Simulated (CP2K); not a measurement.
**AlSiNH6O (SMILES O[SiH2][NH][AlH2]): PBE/TZV2P-MOLOPT-PBE-GTH (core potential)**

Aim: the energy change on altering one bond length of AlSiNH6O at PBE/TZV2P-MOLOPT-PBE-GTH (core potential), from 2 runs. 

The results are computed with CP2K 2026.2.

## (1) The structure to begin with

The species is AlSiNH6O (10 atoms), meant as a singlet with charge 0. As SMILES, `O[SiH2][NH][AlH2]`. Geometry: relaxed at PBE0-D4/def2-TZVP. This is one conformer, not always the lowest.

Bond lengths: O1–Si2 1.650 Å, Si2–N3 1.711 Å, N3–Al4 1.785 Å, O1–H5 0.958 Å, Si2–H6 1.486 Å, Si2–H7 1.491 Å, N3–H8 1.013 Å, Al4–H9 1.580 Å, Al4–H10 1.583 Å. Some angles: O1–Si2–N3 109.6°, Si2–N3–Al4 128.8°, O1–Si2–H6 111.3°, O1–Si2–H7 107.7°, N3–Si2–H6 106.5°, N3–Si2–H7 112.1°, Si2–O1–H5 117.1°, Si2–N3–H8 114.7°, Al4–N3–H8 116.5°, N3–Al4–H9 118.3°.

## (2) The energy at PBE/TZV2P-MOLOPT-PBE-GTH (core potential)

gas.inp

```
&GLOBAL
    PROJECT_NAME gas
    RUN_TYPE ENERGY
    PRINT_LEVEL MEDIUM
&END GLOBAL

&FORCE_EVAL
    METHOD Quickstep
    &DFT
        BASIS_SET_FILE_NAME BASIS_MOLOPT_UZH
        POTENTIAL_FILE_NAME POTENTIAL_UZH
        CHARGE 0
        MULTIPLICITY 1
        &QS
            METHOD GPW
            EPS_DEFAULT 1.0E-10
        &END QS
        # plane-wave cutoff in Ry
        &MGRID
            CUTOFF 400
            REL_CUTOFF 50
            NGRIDS 4
        &END MGRID
        # isolated system
        &POISSON
            PERIODIC NONE
            POISSON_SOLVER MULTIPOLE
        &END POISSON
        # self-consistent field
        &SCF
            SCF_GUESS ATOMIC
            EPS_SCF 1.0E-06
            MAX_SCF 40
            &OT ON
                MINIMIZER DIIS
                PRECONDITIONER FULL_SINGLE_INVERSE
            &END OT
            &OUTER_SCF
                EPS_SCF 1.0E-06
                MAX_SCF 5
            &END OUTER_SCF
        &END SCF
        &XC
            &XC_FUNCTIONAL PBE
            &END XC_FUNCTIONAL
        &END XC
        # extra output
        &PRINT
            &MOMENTS
                PERIODIC F
                REFERENCE COM
                MAX_MOMENT 1
            &END MOMENTS
            &MO_CUBES
                NLUMO 1
                NHOMO -1
                WRITE_CUBE F
            &END MO_CUBES
            &HIRSHFELD OFF
            &END HIRSHFELD
        &END PRINT
    &END DFT
    &SUBSYS
        # vacuum box
        &CELL
            ABC [angstrom] 11.8 9.7 11.7
            PERIODIC NONE
        &END CELL
        &COORD
            O     -1.817400    -0.693800    -1.056500
            Si    -0.576600     0.373900    -0.851600
            N      0.693300    -0.382300     0.009600
            Al     1.233300    -0.094800     1.686300
            H     -2.399800    -0.547900    -1.803100
            H     -1.000200     1.543800    -0.039500
            H     -0.142800     0.831300    -2.203200
            H      1.159400    -1.127800    -0.493000
            H      0.508400     1.030600     2.525200
            H      2.425400    -0.984200     2.228700
        &END COORD
        &TOPOLOGY
            &CENTER_COORDINATES
            &END CENTER_COORDINATES
        &END TOPOLOGY
        &KIND O
            BASIS_SET TZV2P-MOLOPT-PBE-GTH-q6
            POTENTIAL GTH-PBE-q6
        &END KIND
        &KIND Si
            BASIS_SET TZV2P-MOLOPT-PBE-GTH-q4
            POTENTIAL GTH-PBE-q4
        &END KIND
        &KIND N
            BASIS_SET TZV2P-MOLOPT-PBE-GTH-q5
            POTENTIAL GTH-PBE-q5
        &END KIND
        &KIND Al
            BASIS_SET TZV2P-MOLOPT-PBE-GTH-q3
            POTENTIAL GTH-PBE-q3
        &END KIND
        &KIND H
            BASIS_SET TZV2P-MOLOPT-PBE-GTH-q1
            POTENTIAL GTH-PBE-q1
        &END KIND
    &END SUBSYS
&END FORCE_EVAL
```

Command:

```sh
OMP_NUM_THREADS=1 cp2k.psmp -i gas.inp > gas.out 2>&1
```

The program printed:

```text
CP2K| version string:                                       CP2K version 2026.2
 CP2K| Input file name                                                   gas.inp

 GLOBAL| Basis set file name                                    BASIS_MOLOPT_UZH
 GLOBAL| Potential file name                                       POTENTIAL_UZH
 GLOBAL| Coordinate file name                                      __STD_INPUT__
 GLOBAL| Method name                                                        CP2K
 GLOBAL| Project name                                                        gas
 GLOBAL| Run type                                                         ENERGY
 GLOBAL| FFT library                                                       FFTW3
 GLOBAL| Diagonalization library                                       ScaLAPACK
 GLOBAL| Global print level                                               MEDIUM
 GLOBAL| Total number of message passing processes                             1
 GLOBAL| Number of threads for this process                                    1
 GLOBAL| CPU model name                                                  UNKNOWN

 CELL| Volume [angstrom^3]:                                          1339.182000
 CELL| Vector a [angstrom]:      11.800     0.000     0.000   |a| =    11.800000
 CELL| Vector b [angstrom]:       0.000     9.700     0.000   |b| =     9.700000
 CELL| Vector c [angstrom]:       0.000     0.000    11.700   |c| =    11.700000
 CELL| Angle (b,c), alpha [degree]:                                    90.000000
 CELL| Angle (a,c), beta  [degree]:                                    90.000000
 CELL| Angle (a,b), gamma [degree]:                                    90.000000
 CELL| Numerically orthorhombic:                                             YES
 CELL| Periodicity                                                          NONE

 GENERATE|  Preliminary Number of Bonds generated:                             0
 GENERATE|  Achieved consistency in connectivity generation.

 PW_GRID| Information for grid number                                          1
 PW_GRID| Cutoff [a.u.]                                                     22.9
 PW_GRID| spherical cutoff:                                                   NO
 PW_GRID|   Bounds   1              0      49                Points:          50
 PW_GRID|   Bounds   2              0      49                Points:          50
 PW_GRID|   Bounds   3              0      49                Points:          50
 PW_GRID| Volume element (a.u.^3)  0.7230E-01     Volume (a.u.^3)      9037.2482
 PW_GRID| Grid span                                                    HALFSPACE

 DFT| Spin restricted Kohn-Sham (RKS) calculation                            RKS
 DFT| Multiplicity                                                             1
 DFT| Number of spin states                                                    1
 DFT| Charge                                                                   0
 DFT| Self-interaction correction (SIC)                                       NO
 DFT| Cutoffs: density                                              1.000000E-10
 DFT|          gradient                                             1.000000E-10
 DFT|          tau                                                  1.000000E-10
 DFT|          cutoff_smoothing_range                               0.000000E+00
 DFT| XC density smoothing                                                  NONE
 DFT| XC derivatives                                                          PW

 FUNCTIONAL| PBE:

 QS| Method:                                                                 GPW
 QS| Density plane wave grid type                        NON-SPHERICAL FULLSPACE
 QS| Number of grid levels:                                                    4
 QS| Density cutoff [a.u.]:                                                200.0
 QS| Multi grid cutoff [a.u.]: 1) grid level                               200.0
 QS|                           2) grid level                                66.7
 QS|                           3) grid level                                22.2
 QS|                           4) grid level                                 7.4
 QS| Grid level progression factor:                                          3.0
 QS| Relative density cutoff [a.u.]:                                        25.0
 QS| Interaction thresholds: eps_pgf_orb:                                1.0E-05
 QS|                         eps_filter_matrix:                          0.0E+00
 QS|                         eps_core_charge:                            1.0E-12
 QS|                         eps_rho_gspace:                             1.0E-10
 QS|                         eps_rho_rspace:                             1.0E-10
 QS|                         eps_gvg_rspace:                             1.0E-05
 QS|                         eps_ppl:                                    1.0E-02
 QS|                         eps_ppnl:                                   1.0E-07

 ATOMIC KIND INFORMATION

  1. Atomic kind: O                                     Number of atoms:       1

     Orbital Basis Set                                   TZV2P-MOLOPT-PBE-GTH-q6

       Number of orbital shell sets:                                           1
       Number of orbital shells:                                               9
       Number of primitive Cartesian functions:                                5
[... 182 lines left out ...]
  Decoupling Energy:                                               0.0033434143
[... 3 lines left out ...]
  Decoupling Energy:                                               0.0024588605
[... 3 lines left out ...]
  Decoupling Energy:                                               0.0004177196
[... 3 lines left out ...]
  Decoupling Energy:                                               0.0003334356
[... 3 lines left out ...]
  Decoupling Energy:                                               0.0002914801
[... 3 lines left out ...]
  Decoupling Energy:                                               0.0002538586
[... 3 lines left out ...]
  Decoupling Energy:                                               0.0001493629
[... 3 lines left out ...]
  Decoupling Energy:                                               0.0000567992
[... 3 lines left out ...]
  Decoupling Energy:                                               0.0000239060
[... 3 lines left out ...]
  Decoupling Energy:                                               0.0000173958
[... 3 lines left out ...]
  Decoupling Energy:                                               0.0000153446
[... 3 lines left out ...]
  Decoupling Energy:                                               0.0000143146
[... 3 lines left out ...]
  Decoupling Energy:                                               0.0000137927
[... 3 lines left out ...]
  Decoupling Energy:                                               0.0000138400
[... 3 lines left out ...]
  Decoupling Energy:                                               0.0000137773
[... 3 lines left out ...]
  Decoupling Energy:                                               0.0000137626
[... 3 lines left out ...]
  Decoupling Energy:                                               0.0000137778
[... 3 lines left out ...]
  Decoupling Energy:                                               0.0000137799
[... 3 lines left out ...]
  Decoupling Energy:                                               0.0000138433
[... 3 lines left out ...]
  Decoupling Energy:                                               0.0000138635
[... 13 lines left out ...]
  Core Hamiltonian energy:                                     25.71536805868682
[... 1 line left out ...]
  Exchange-correlation energy:                                -10.22324443636316
[... 1 line left out ...]
  Total energy:                                               -35.57062628359717

  outer SCF iter =    1 RMS gradient =   0.16E-04 energy =        -35.5706262836

  ----------------------------------- OT ---------------------------------------
  Minimizer      : DIIS                : direct inversion
                                         in the iterative subspace
                                         using   7 DIIS vectors
                                         safer DIIS on
  Preconditioner : FULL_SINGLE_INVERSE : inversion of
                                         H + eS - 2*(Sc)(c^T*H*c+const)(Sc)^T
  Precond_solver : DEFAULT
  stepsize       :    0.08000000                  energy_gap     :    0.08000000
  eps_taylor     :   0.10000E-15                  max_taylor     :             4
  ----------------------------------- OT ---------------------------------------

  Step     Update method      Time    Convergence         Total energy    Change
  ------------------------------------------------------------------------------
  Decoupling Energy:                                               0.0000138789
     1 OT DIIS     0.80E-01    3.3     0.00004633       -35.5706264964 -2.13E-07
  Decoupling Energy:                                               0.0000138678
     2 OT DIIS     0.80E-01    1.7     0.00003237       -35.5706268446 -3.48E-07
  Decoupling Energy:                                               0.0000138524
     3 OT DIIS     0.80E-01    1.7     0.00000861       -35.5706271858 -3.41E-07
  Decoupling Energy:                                               0.0000138577
     4 OT DIIS     0.80E-01    1.7     0.00000385       -35.5706272068 -2.11E-08
  Decoupling Energy:                                               0.0000138591
     5 OT DIIS     0.80E-01    1.7     0.00000157       -35.5706272107 -3.88E-09
  Decoupling Energy:                                               0.0000138593
     6 OT DIIS     0.80E-01    1.8     0.00000061       -35.5706272114 -6.78E-10

  *** SCF run converged in     6 steps ***

  Electronic density on regular grids:        -23.9999999997        0.0000000003
  Core density on regular grids:               23.9999999977       -0.0000000023
  Total charge density on r-space grids:       -0.0000000020
  Total charge density g-space grids:          -0.0000000020

  Overlap energy of the core charge distribution:               0.00000015924859
  Self energy of the core charge distribution:                -90.72716894863775
  Core Hamiltonian energy:                                     25.71558321249896
  Hartree energy:                                              39.66427768134452
  Exchange-correlation energy:                                -10.22331931585908

  Total energy:                                               -35.57062721140478

  outer SCF iter =    2 RMS gradient =   0.61E-06 energy =        -35.5706272114
  outer SCF loop converged in   2 iterations or   46 steps

 !-----------------------------------------------------------------------------!
                     Mulliken Population Analysis

 #  Atom  Element  Kind  Atomic population                           Net charge
       1     O        1          6.396986                             -0.396986
       2     Si       2          3.348560                              0.651440
       3     N        3          5.531848                             -0.531848
[... 6 lines of this table left out ...]
      10     H        5          1.125822                             -0.125822
 # Total charge                             24.000000                  0.000000

 !-----------------------------------------------------------------------------!

 ELECTRIC/MAGNETIC MOMENTS
  Reference Point [Bohr]             11.08932890      8.61117425     10.85495232
  Charges
    Electronic=    -24.00000000    Core=    24.00000000    Total=     0.00000000
  Dipoles are based on the traditional operator.
  Dipole moment [Debye]
    X=  0.6796675E-01 Y= -0.1704377E+00 Z= -0.1282543E+01  Total=      1.2956019

  Eigenvalues of the occupied subspace spin            1
 ---------------------------------------------
      -0.91967331     -0.75551429     -0.50690035     -0.43659674
      -0.40809062     -0.36727927     -0.32612834     -0.31096908
      -0.29017297     -0.26706265     -0.26252265     -0.24560476
 Fermi Energy [eV] :   -6.683245

  Using OT eigensolver for additional unoccupied orbitals spin            1
  Lowest Eigenvalues of the unoccupied subspace spin            1
 -----------------------------------------------------
 OT| Eigensolver reached convergence in 53 iterations
      -0.06192022

 HOMO - LUMO gap [eV] :    4.998310

 ENERGY| Total FORCE_EVAL ( QS ) energy [hartree]            -35.570627211404776

 MEMORY| Estimated peak process memory [MiB]                                 971

 -------------------------------------------------------------------------------
 ----                             MULTIGRID INFO                            ----
 -------------------------------------------------------------------------------
 count for grid        1:          60594          cutoff [a.u.]          200.00
 count for grid        2:          44718          cutoff [a.u.]           66.67
 count for grid        3:          30024          cutoff [a.u.]           22.22
 count for grid        4:          13956          cutoff [a.u.]            7.41
 total gridlevel count  :         149292

 -------------------------------------------------------------------------------
 -                                                                             -
 -                                T I M I N G                                  -
 -                                                                             -
 -------------------------------------------------------------------------------
 SUBROUTINE                       CALLS  ASD         SELF TIME        TOTAL TIME
                                MAXIMUM       AVERAGE  MAXIMUM  AVERAGE  MAXIMUM
 CP2K                                 1  1.0    0.066    0.066   79.662   79.662
 qs_energies                          1  2.0    0.000    0.000   79.165   79.165
 scf_env_do_scf                       1  3.0    0.000    0.000   78.532   78.532
 scf_env_do_scf_inner_loop           46  4.0    0.003    0.003   75.568   75.568
 qs_ks_update_qs_env                 48  5.0    0.000    0.000   66.977   66.977
 rebuild_ks_matrix                   46  6.0    0.000    0.000   66.973   66.973
 qs_ks_build_kohn_sham_matrix        46  7.0    0.005    0.005   66.973   66.973
 qs_vxc_create                       46  8.0    0.001    0.001   52.089   52.089
 xc_vxc_pw_create                    46  9.0    0.582    0.582   52.088   52.088
 fft_wrap_pw1pw2                    788 10.3    0.013    0.013   42.474   42.474
 fft_wrap_pw1pw2_200                509 11.8    4.717    4.717   41.264   41.264
 xc_rho_set_and_dset_create          46 10.0    0.375    0.375   33.083   33.083
 xc_pw_derive                       276 11.0    0.003    0.003   24.965   24.965
 fft3d_s                            789 12.3   22.992   22.992   23.003   23.003
 xc_functional_eval                  46 11.0    0.000    0.000   22.122   22.122
 -------------------------------------------------------------------------------

 -------------------------------------------------------------------------------
```

It took 80 s on 1 thread of Arm Neoverse V2, shared host; peak memory 0.98 GiB.

(Continued in part 2 of 2.)
